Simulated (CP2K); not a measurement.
**GFN2-xTB run of WCl4O (SMILES O=[W](Cl)(Cl)(Cl)Cl)**

Aim: the energy change on altering one bond length of WCl4O at GFN2-xTB, from 2 runs. 

The calculation is run with CP2K 2026.2.

2 further runs of the same task are left out: 1 that didn't finish, 1 set aside as unsound or not needed.

### Step 1. The structure to begin with

The species is WCl4O (6 atoms), meant as a singlet with charge 0. As SMILES, `O=[W](Cl)(Cl)(Cl)Cl`. Geometry: relaxed at PBE0-D4/def2-TZVP.

Bond lengths: O1–W2 1.668 Å, W2–Cl3 2.287 Å, W2–Cl4 2.287 Å, W2–Cl5 2.287 Å, W2–Cl6 2.287 Å. Angles: O1–W2–Cl3 104.0°, O1–W2–Cl4 103.9°, O1–W2–Cl5 103.9°, O1–W2–Cl6 103.9°, Cl3–W2–Cl4 152.1°, Cl3–W2–Cl5 86.7°, Cl3–W2–Cl6 86.7°, Cl4–W2–Cl5 86.7°, Cl4–W2–Cl6 86.7°, Cl5–W2–Cl6 152.1°.

### Step 2. The energy at GFN2-xTB

Contents of run.inp:

```
&GLOBAL
  PROJECT run
  RUN_TYPE ENERGY
  PRINT_LEVEL MEDIUM
&END GLOBAL

&FORCE_EVAL
  METHOD Quickstep
  &DFT
    CHARGE 0
    MULTIPLICITY 1
    &QS
      METHOD XTB
      EPS_DEFAULT 1.0E-10
      &XTB
        GFN_TYPE TBLITE
        &TBLITE
          METHOD GFN2
        &END TBLITE
        CHECK_ATOMIC_CHARGES F
      &END XTB
    &END QS
    &POISSON
      PERIODIC NONE
      POISSON_SOLVER ANALYTIC
    &END POISSON
    # SCF settings
    &SCF
      SCF_GUESS ATOMIC
      EPS_SCF 1.0E-07
      MAX_SCF 150
      ADDED_MOS 4
      &DIAGONALIZATION
        ALGORITHM STANDARD
      &END DIAGONALIZATION
      &MIXING
        METHOD DIRECT_P_MIXING
        ALPHA 0.4
      &END MIXING
      &SMEAR ON
        METHOD FERMI_DIRAC
        ELECTRONIC_TEMPERATURE [K] 300
      &END SMEAR
    &END SCF
    &PRINT
      &MOMENTS
        PERIODIC F
        REFERENCE COM
        MAX_MOMENT 1
      &END MOMENTS
      &MO ON
        ENERGIES T
        OCCUPATION_NUMBERS T
        NDIGITS 6
        &EACH
          QS_SCF 0
        &END EACH
        ADD_LAST NUMERIC
      &END MO
      &HIRSHFELD OFF
      &END HIRSHFELD
    &END PRINT
  &END DFT
  &SUBSYS
    &CELL
      ABC [angstrom] 13.8 12.4 13.8
      PERIODIC NONE
    &END CELL
    &COORD
      O     -0.010050    -1.747150     0.186510
      W     -0.000510    -0.089070     0.009510
      Cl     1.915280     0.567920     1.072290
      Cl    -1.910010     0.350500    -1.170330
      Cl     1.129180     0.249450    -1.950250
      Cl    -1.123900     0.668360     1.852270
    &END COORD
    &TOPOLOGY
      &CENTER_COORDINATES
      &END CENTER_COORDINATES
    &END TOPOLOGY
  &END SUBSYS
&END FORCE_EVAL
```

Run with:

```bash
OMP_NUM_THREADS=1 cp2k.psmp -i run.inp > run.out 2>&1
```

Standard output, cut to the lines that bear on the results:

```text
CP2K| version string:                                       CP2K version 2026.2
[...]
 GLOBAL| Method name                                                        CP2K
[...]
 GLOBAL| Run type                                                         ENERGY
[...]
                             - Atoms:                                          6
[...]
                             - Spherical basis functions:                     49
[...]
 Number of electrons:                                                         40
[...]
  *** SCF run converged in    53 steps ***
[...]
  Fermi energy:                                                -0.42824526307030
[...]
 TB_DIPOLE| Moment [Debye]          0.00782625       1.35052634      -0.14419792
 TB_DIPOLE| Derivative [a.u.]       0.00000000       0.00000000       0.00000000
[...]
 ENERGY| Total FORCE_EVAL ( QS ) energy [hartree]            -24.859898913957245
[...]
```

Run time: 0.26 s. Hardware: 1 thread of Arm Neoverse V2, shared host.

### Step 3. The distorted shape at the same level

Contents of calc.inp:

```
&GLOBAL
    PROJECT calc
    RUN_TYPE ENERGY
    PRINT_LEVEL MEDIUM
&END GLOBAL
&FORCE_EVAL
    METHOD Quickstep
    &DFT
        &QS
            METHOD XTB
            EPS_DEFAULT 1.0E-10
            &XTB
                GFN_TYPE TBLITE
                &TBLITE
                    METHOD GFN2
                &END TBLITE
                CHECK_ATOMIC_CHARGES F
            &END XTB
        &END QS
        &POISSON
            PERIODIC NONE
            POISSON_SOLVER ANALYTIC
        &END POISSON
        &SCF
            SCF_GUESS ATOMIC
            EPS_SCF 1.0E-07
            MAX_SCF 150
            ADDED_MOS 4
            &DIAGONALIZATION
                ALGORITHM STANDARD
            &END DIAGONALIZATION
            &MIXING
                METHOD DIRECT_P_MIXING
                ALPHA 0.4
            &END MIXING
            &SMEAR ON
                METHOD FERMI_DIRAC
                ELECTRONIC_TEMPERATURE [K] 300
            &END SMEAR
        &END SCF
        &PRINT
            &MOMENTS
                PERIODIC F
                REFERENCE COM
                MAX_MOMENT 1
            &END MOMENTS
            &MO ON
                ENERGIES T
                OCCUPATION_NUMBERS T
                NDIGITS 6
                &EACH
                    QS_SCF 0
                &END EACH
                ADD_LAST NUMERIC
            &END MO
            &HIRSHFELD OFF
            &END HIRSHFELD
        &END PRINT
    &END DFT
    &SUBSYS
        &CELL
            ABC 13.8 12.7 13.8
            PERIODIC NONE
        &END CELL
        &COORD
            O     -0.011481    -1.995905     0.213065
            W     -0.000510    -0.089070     0.009510
            Cl     1.915280     0.567920     1.072290
            Cl    -1.910010     0.350500    -1.170330
            Cl     1.129180     0.249450    -1.950250
            Cl    -1.123900     0.668360     1.852270
        &END COORD
        &TOPOLOGY
            &CENTER_COORDINATES
            &END CENTER_COORDINATES
        &END TOPOLOGY
    &END SUBSYS
&END FORCE_EVAL
```

Run with:

```bash
OMP_NUM_THREADS=1 cp2k.psmp calc.inp > calc.out
```

Standard output, cut to the lines that bear on the results:

```text
CP2K| version string:                                       CP2K version 2026.2
[...]
 GLOBAL| Method name                                                        CP2K
[...]
 GLOBAL| Run type                                                         ENERGY
[...]
                             - Atoms:                                          6
[...]
                             - Spherical basis functions:                     49
[...]
 Number of electrons:                                                         40
[...]
  *** SCF run converged in    47 steps ***
[...]
  Fermi energy:                                                -0.42961917890453
[...]
 TB_DIPOLE| Moment [Debye]          0.01403334       2.42977484      -0.25940945
 TB_DIPOLE| Derivative [a.u.]       0.00000000       0.00000000       0.00000000
[...]
 ENERGY| Total FORCE_EVAL ( QS ) energy [hartree]            -24.845552940339463
[...]
```

Wall time 0.26 s (1 thread of Arm Neoverse V2, shared host).

### Step 4. What came out

Level: GFN2-xTB.

```
                                                         quantity          value
                                        first shape: total energy   -24.85990 Eh
           first shape: dipole moment (from atomic charges alone)         1.36 D
                                         first shape: HOMO energy      -12.42 eV
                                         first shape: LUMO energy      -10.89 eV
                                       first shape: HOMO–LUMO gap        1.53 eV
                                   first shape: dispersion energy  -23.62 kJ/mol
                                    distorted shape: total energy   -24.84555 Eh
       distorted shape: dipole moment (from atomic charges alone)         2.44 D
                                     distorted shape: HOMO energy      -12.51 eV
                                     distorted shape: LUMO energy      -10.88 eV
                                   distorted shape: HOMO–LUMO gap        1.63 eV
                               distorted shape: dispersion energy  -23.47 kJ/mol
energy change with the O1–W2 bond stretched from 1.668 to 1.918 Å       0.390 eV
```

With the O1–W2 bond stretched from 1.668 to 1.918 Å the energy rises by 0.39 eV (9.0 kcal/mol). The first shape isn't relaxed at this level, so the change isn't measured from a minimum. The dipole (first shape) comes from point charges on the atoms alone, without atomic dipoles, so it is partial. The dipole (distorted shape) comes from point charges on the atoms alone, without atomic dipoles, so it is partial.
